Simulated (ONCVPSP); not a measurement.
# Cr: generating and testing an ONCV potential

Do these settings give a usable potential? It is generated, then checked for transferability, scattering, ghosts and hardness.

Method: ONCVPSP 4.0.1, LDA (Perdew-Wang 92), scalar-relativistic.

1 further run of the same task is left out (it didn't finish).

## (1) The design

The settings as typed:

| Item | Value |
| --- | --- |
| element | chromium (Cr, Z = 24) |
| type | optimised norm-conserving Vanderbilt (ONCV) |
| frozen core | [Ar] |
| valence charge | 6 |
| reference configuration | 3d5.5 4s0.5 |
| partial waves | 4s: rc 2.84 bohr, ncon 5, nbas 8, qcut 2.3 1/bohr, 3 projectors, debl 1.6 Ha; p scattering state at 0.24 Ha: rc 2.15 bohr, ncon 3, nbas 6, qcut 4.1 1/bohr, 1 projector; 3d: rc 2.05 bohr, ncon 3, nbas 7, qcut 7.8 1/bohr, 1 projector |
| local potential | polynomial inside 1.40 bohr (lpopt 3, dvloc0 0 Ha) |
| core correction | Teter function, fcfact 5.25, rcfact 1 |

An earlier all-electron run gives the scale for the radii.

All-electron outer shells of the reference configuration (LDA (PZ), scalar-relativistic, ld1.x):

```tsv
shell	level (eV)	outermost node (bohr)	outermost maximum (bohr)
3p	-44.06	0.33	0.80
4s	-3.91	1.13	2.78
3d	-2.14	–	0.85
4p	-0.96	1.26	4.04
```

## (2) The generation run

Contents of Cr.dat:

```
# ATOM AND REFERENCE CONFIGURATION
# atsym  z   nc   nv     iexc    psfile
  Cr 24.00    5    2  -001012      upf
#
#   n    l    f
    1    0    2.00
    2    0    2.00
    2    1    6.00
    3    0    2.00
    3    1    6.00
    3    2    5.50
    4    0    0.50
#
# PSEUDOPOTENTIAL AND OPTIMIZATION
# lmax
    2
#
#   l,   rc,      ep,       ncon, nbas, qcut
    0    2.84    0.00    5    8    2.30
    1    2.15    0.24    3    6    4.10
    2    2.05    0.00    3    7    7.80
#
# LOCAL POTENTIAL
# lloc, lpopt,  rc(5),   dvloc0
    4    3    1.40    0.00
#
# VANDERBILT-KLEINMAN-BYLANDER PROJECTORs
# l, nproj, debl
    0    3    1.60
    1    1    0.90
    2    1    3.70
#
# MODEL CORE CHARGE
# icmod, fcfact, rcfact
    3    5.25    1.00
#
# LOG DERIVATIVE ANALYSIS
# epsh1, epsh2, depsh
   -2.00    5.00    0.02
#
# OUTPUT GRID
# rlmax, drl
    6.00    0.01
#
# TEST CONFIGURATIONS
# ncnf
    4
# nvcnf
#   n    l    f
    2
    3    2    5.00
    4    0    1.00
#
    2
    3    2    5.00
    4    0    0.00
#
    2
    3    2    4.00
    4    0    0.00
#
    2
    3    2    3.00
    4    0    0.00
#
```

The run is started by

```console
$ oncvpsp.x < Cr.dat > Cr.out
```

The output, Cr.out (without the consistency checks and plot data):

```text
ONCVPSP  (Optimized Norm-Conservinng Vanderbilt PSeudopotential)
scalar-relativistic version 4.0.1

#   n    l    f        energy (Ha)
    1    0    2.00    -2.1555139E+02
    2    0    2.00    -2.4401732E+01
    2    1    6.00    -2.0537583E+01
    3    0    2.00    -2.6541669E+00
    3    1    6.00    -1.6191074E+00
    3    2    5.50    -7.8668661E-02
    4    0    0.50    -1.4328215E-01

Reference configufation results
  iterations    32
  all-electron total energy (Ha)   -1.04845503D+03

Begin loop to  construct optimized pseudo wave functions
and semi-local pseudopoentials for all angular momenta

   Wellstate for l =  0  n =  6
     eigenvalue =   1.4567
     asymptotic potential =   1.9567
     half-point radius =  5.1361

   Wellstate for l =  0  n =  7
     eigenvalue =   3.0567
     asymptotic potential =   3.5567
     half-point radius =  4.7767

Calculating optimized projector #   1

 for l=   0

    Fraction of norm inside rc  0.368041
    Optimizing pswf for qcut=   2.31 a_B^-1,  ecut=   2.66 Ha
    Residual kinetic energy error=  2.06D-03 Ha

    Energy error per electron        Cutoff
         Ha          eV             Ha
         0.01000     0.27211        1.58
         0.00100     0.02721        3.58
         0.00010     0.00272       15.31
         0.00001     0.00027       19.27

Calculating optimized projector #   2

 for l=   0

    Fraction of norm inside rc  0.177176
    Optimizing pswf for qcut=   2.31 a_B^-1,  ecut=   2.66 Ha
    Residual kinetic energy error=  1.01D-01 Ha

    Energy error per electron        Cutoff
         Ha          eV             Ha
         0.01000     0.27211        4.24
         0.00100     0.02721       13.91
         0.00010     0.00272       21.16
         0.00001     0.00027       24.85

Calculating optimized projector #   3

 for l=   0

    Fraction of norm inside rc  0.198237
    Optimizing pswf for qcut=   2.31 a_B^-1,  ecut=   2.66 Ha
    Residual kinetic energy error=  3.36D-01 Ha

    Energy error per electron        Cutoff
         Ha          eV             Ha
         0.01000     0.27211        8.72
         0.00100     0.02721       19.18
         0.00010     0.00272       32.30
         0.00001     0.00027       36.72

   Wellstate for l =  1  n =  4
     eigenvalue =   0.2400
     asymptotic potential =   0.7400
     half-point radius =  3.4819

Calculating optimized projector #   1

 for l=   1

    Fraction of norm inside rc  0.223330
    Optimizing pswf for qcut=   4.11 a_B^-1,  ecut=   8.43 Ha
    Residual kinetic energy error=  3.38D-04 Ha

    Energy error per electron        Cutoff
         Ha          eV             Ha
         0.01000     0.27211        1.93
         0.00100     0.02721        6.56
         0.00010     0.00272       22.75
         0.00001     0.00027       49.51

Calculating optimized projector #   1

 for l=   2

    Fraction of norm inside rc  0.747934
    Optimizing pswf for qcut=   7.80 a_B^-1,  ecut=  30.42 Ha
    Residual kinetic energy error=  1.63D-05 Ha

    Energy error per electron        Cutoff
         Ha          eV             Ha
         0.01000     0.27211       18.72
         0.00100     0.02721       22.68
         0.00010     0.00272       26.10
         0.00001     0.00027       76.01

Construct Vanderbilt / Kleinmman-Bylander projectors

B matrix Hermiticity error, ll=   0
   1   2   -4.6103E-05
   1   3    5.5482E-05
   2   3    7.3211E-05

  Orthonormal projector coefficients  6.9408E+00  2.0074E+00  3.8097E-01

Model core correction analysis
  based on d2Exc/dn_idn_j

d2excae - all-electron derivatives

   -1.962197D-02   -1.120590D-02
   -1.119723D-02   -3.227057D-02

d2excps - pseudofunction derivatives with no core correction

   -3.857284D-02   -1.302871D-02
   -1.302001D-02   -3.337847D-02

rms 2nd derivative error    9.578731E-03

rmatch, rhocmatch    1.4243    1.4286

Teter function model core charge with specified parameters

d2excps - pseudofunction derivatives with core correction

   -3.249259D-02   -1.275162D-02
   -1.274281D-02   -3.334126D-02

rms 2nd derivative error    6.549379E-03

Pseudoatom total energy   -9.422191

Diagnostic tests using Vanderbilt-Kleinman-Bylander pseudopotentials
  1 or more projectors used as specified by nproj input data

   l    rcore       rmatch      e in        delta e   norm test  slope test

   0   2.8507993   2.9373558  -0.1432822  -0.0000003   1.0000141   1.0000254
   0   2.8507993   2.9373558   1.4567179   0.0000095   1.0001038   1.0001038
   0   2.8507993   2.9373558   3.0567179   0.0000208   1.0002384   1.0002384

   1   2.1520956   2.2174378   0.2400000  -0.0001793   1.0000022   1.0000022

   2   2.0515292   2.1138181  -0.0786687  -0.0000075   0.9999974   0.9999661

 Testing for bound ghosts
   n   l    E NL Schr. Eq   E Basis Diag.   E Cutoff

   1   0       -0.143282       -0.140828     42.71

   2   1       -0.036001        0.023589     20.73

   3   2       -0.078676       -0.075723     43.74

 Testing for highly-localized positive-energy ghosts
       l    <radius>/rc     E Basis Diag.   E Cutoff

       0        0.322051        3.727819     42.71  WARNING - GHOST(+)

       1        0.892265        1.007509     20.73  WARNING - GHOST(+)

Test configuration 0

   n   l     f        eae           eps        diff
   1   0  2.0000 -215.55139098
   2   0  2.0000  -24.40173226
   2   1  6.0000  -20.53758314
   3   0  2.0000   -2.65416692
   3   1  6.0000   -1.61910744
   3   2  5.5000   -0.07866866   -0.07867616   -7.49D-06
   4   0  0.5000   -0.14328215   -0.14328240   -2.53D-07

    Total energies and differences
      AE_ref= -1.04845503D+03  AE_tst= -1.04845503D+03  dif=  0.00D+00
      PS_ref= -9.42219132D+00  PS_tst= -9.42219132D+00  dif= -4.51D-13
      PSP excitation error=  4.51D-13

Test configuration 1

   n   l     f        eae           eps        diff
   1   0  2.0000 -215.59744222
   2   0  2.0000  -24.45533960
   2   1  6.0000  -20.59041832
   3   0  2.0000   -2.70327965
   3   1  6.0000   -1.66653405
   3   2  5.0000   -0.11498418   -0.11583263   -8.48D-04
   4   0  1.0000   -0.15403243   -0.15380536    2.27D-04

    Total energies and differences
      AE_ref= -1.04845503D+03  AE_tst= -1.04848122D+03  dif= -2.62D-02
      PS_ref= -9.42219132D+00  PS_tst= -9.44823777D+00  dif= -2.60D-02
      PSP excitation error= -1.50D-04

Test configuration 2

   n   l     f        eae           eps        diff
   1   0  2.0000 -215.85898812
   2   0  2.0000  -24.70715512
   2   1  6.0000  -20.84311715
   3   0  2.0000   -2.96327971
   3   1  6.0000   -1.92781864
   3   2  5.0000   -0.37339174   -0.37317158    2.20D-04

    Total energies and differences
      AE_ref= -1.04845503D+03  AE_tst= -1.04821909D+03  dif=  2.36D-01
      PS_ref= -9.42219132D+00  PS_tst= -9.18659743D+00  dif=  2.36D-01
      PSP excitation error=  3.48D-04

Test configuration 3

psatom: WARNING lschvkbb convergence error n,l,iter=   3   2   3
ea(ii),et,emin,emax -7.867616E-02 -8.654377E-02 -8.654377E-02 -8.654377E-02
run_config: WARNING for fully non-local PS atom, stg. 1
 WARNING no output for configuration 4

Test configuration 4

psatom: WARNING lschvkbb convergence error n,l,iter=   3   2   3
ea(ii),et,emin,emax -7.867616E-02 -8.654377E-02 -8.654377E-02 -8.654377E-02
run_config: WARNING for fully non-local PS atom, stg. 1
 WARNING no output for configuration 5
```

Wall time 2.2 s (1 thread, shared host).

Partial waves on a coarse radial grid (AE all-electron, PS pseudo):

```
r (bohr)    4s AE   4s PS   3d AE   3d PS
   0.142   0.1118  0.0103  0.0950  0.0105
   0.284   0.0882  0.0234  0.3328  0.0764
   0.426  -0.0971  0.0409  0.5500  0.2221
   0.568  -0.2195  0.0630  0.6900  0.4275
   0.710  -0.2411  0.0890  0.7573  0.6402
   0.852  -0.1894  0.1180  0.7736  0.8028
   0.994  -0.0983  0.1501  0.7590  0.8809
   1.136   0.0075  0.1862  0.7280  0.8742
   1.278   0.1132  0.2278  0.6891  0.8097
   1.420   0.2106  0.2751  0.6475  0.7231
   1.562   0.2962  0.3268  0.6060  0.6416
   1.704   0.3688  0.3801  0.5660  0.5775
   1.846   0.4285  0.4309  0.5282  0.5301
   1.988   0.4762  0.4757  0.4929  0.4929
   2.130   0.5130  0.5123  0.4601  0.4601
   2.272   0.5402  0.5399  0.4298  0.4298
   2.414   0.5590  0.5590  0.4019  0.4019
   2.556   0.5707  0.5707  0.3760  0.3760
   2.698   0.5762  0.5762  0.3521  0.3521
   2.840   0.5766  0.5766  0.3300  0.3300
   2.982   0.5726  0.5726  0.3095  0.3095
   3.124   0.5650  0.5650  0.2904  0.2904
   3.266   0.5545  0.5545  0.2727  0.2727
   3.408   0.5416  0.5416  0.2562  0.2562
   3.550   0.5268  0.5267  0.2408  0.2408
   3.692   0.5105  0.5105  0.2265  0.2265
```

Densities times 4π (e/bohr³); a dash where the program caps the true core:

```
r (bohr)  pseudo valence  true core  model core
   0.142         0.03249          –       7.268
   0.426           1.499          –       5.639
   0.710           4.479      19.59        3.35
   0.994           4.331       8.27       1.478
   1.278           2.224      2.661       0.456
   1.562          0.9502     0.7891     0.08636
   1.846          0.4809     0.2299    0.006882
   2.130          0.2856    0.06736   1.261e-06
   2.414          0.1792    0.02001   0.0001516
   2.698          0.1165   0.006032   1.692e-05
   2.982         0.07768   0.001846   4.265e-06
   3.266         0.05277  0.0005721   4.636e-06
   3.550         0.03633  0.0001794           0
```

## (3) Transferability, from the output's test configurations

2 tests gave no usable energy difference (3d4 4s0; 3d3 4s0).

Energies count from the reference configuration 3d5.5 4s0.5; the error is all-electron less pseudo.

| valence configuration | charge | ΔE all-electron (eV) | error AE − PS (meV) |
| --- | --- | --- | --- |
| 3d5 4s1 | 0 | -0.713 | -4.1 |
| 3d5 4s0 | +1 | 6.420 | +9.5 |

## (4) Scattering by logarithmic derivatives

Taken from the files of the generation run. The phase is arctan(r·R′/R) of the radial function R, unwrapped, with energies in Ha. A pole is an energy at which the radial function vanishes at the test radius. The pseudo phase is shifted by a multiple of π to meet the all-electron one at the reference energy. Levels narrower than the energy grid can be missing from the poles. The last column is the largest difference on the grid between −0.5 and +0.5 Ha.

| channel | radius (bohr) | reference (Ha) | poles AE | poles PS | window around the reference with phases within 0.05 rad (Ha) | largest difference near zero (rad) |
| --- | --- | --- | --- | --- | --- | --- |
| s | 2.89 | -0.14 | 0.65, 3.98 | 0.65, 3.72, 4.02 | below 3.7 | 0.000 |
| p | 2.18 | 0.24 | -1.55, 2.69 | 1.02, 3.69 | -0.3 to 0.5 | 0.057 |
| d | 2.08 | -0.08 | 0.21, 3.90 | 0.22 | below 0.6 | 0.021 |

Phases (rad) along the scan:

```
E (Ha)    p AE    p PS    d AE    d PS
 -1.98   1.110  -1.870   1.262   1.263
 -1.62  -1.350  -1.907   1.218   1.221
 -1.26  -1.822  -1.958   1.150   1.155
 -0.90  -1.947  -2.035   1.023   1.032
 -0.54  -2.094  -2.161   0.672   0.689
 -0.18  -2.359  -2.402  -0.746  -0.742
  0.18  -2.944  -2.947  -1.545  -1.536
  0.54  -3.769  -3.841  -1.827  -1.789
  0.90  -4.224  -4.495  -2.123  -2.004
  1.26  -4.430  -5.827  -2.747  -2.341
  1.62  -4.543  -7.326  -3.738  -3.021
  1.98  -4.616  -7.566  -4.226  -3.797
  2.34  -4.669  -7.673  -4.428  -4.187
  2.70  -4.714  -7.739  -4.536  -4.372
  3.06  -4.755  -7.787  -4.606  -4.476
  3.42  -4.798  -7.827  -4.657  -4.543
  3.78  -4.848  -7.863  -4.700  -4.590
  4.14  -4.918  -7.898  -4.739  -4.627
  4.50  -5.033  -7.938  -4.779  -4.656
  4.86  -5.290  -7.988  -4.824  -4.681
```

## (5) Plane-wave cutoff and ghosts

From the same output: the cutoffs (Ha) at which the residual kinetic energy of the hardest occupied pseudo-wave falls to 1 and 0.1 mHa per electron are 23 Ha and 26 Ha.

The program's own ghost test: no bound ghost flagged; GHOST(+) flagged for s at 101.4 eV, p at 27.4 eV.

Cutoff (Ha) at which the first wave of each channel reaches a given error (Ha per electron):

```
  error     s     p     d
1.0e-02   1.6   1.9  18.7
3.2e-03   2.4   3.3  20.9
1.0e-03   3.6   6.6  22.7
3.2e-04   8.3   9.0  24.4
1.0e-04  15.3  22.7  26.1
3.2e-05  17.7  33.3  27.9
1.0e-05  19.3  49.5  76.0
```

## (6) Results

```
                                                quantity                                     value
  cutoffs for 1 and 0.1 mHa per electron, occupied waves                           23 Ha and 26 Ha
                                            bound ghosts                                none found
                                          GHOST(+) flags                   s at 101 eV, p at 27 eV
                            largest test error (AE − PS)  +9.5 meV, for 3d5 4s0 (2 tests unsolved)
largest phase difference near zero energy, channels read                                 0.057 rad
 rms error of d²Exc/dn², without and with the model core                         9.58 and 6.55 mHa
```

What this shows: By total energies transferability is good where solved: the largest error is 9.5 meV on 6.4 eV, for 3d5 4s0. Of the tests 2 gave no usable energy difference, which is a warning in itself. By its cutoff, 23 Ha for the looser tolerance, it is of middling hardness. At the looser tolerance the 3d wave is the slowest; 4s needs 4 Ha. The program's ghost test flags no bound state. Of the channels read, p scatters worst near zero energy, by up to 0.06 rad. The program also flags highly localised states, GHOST(+) (s, p).
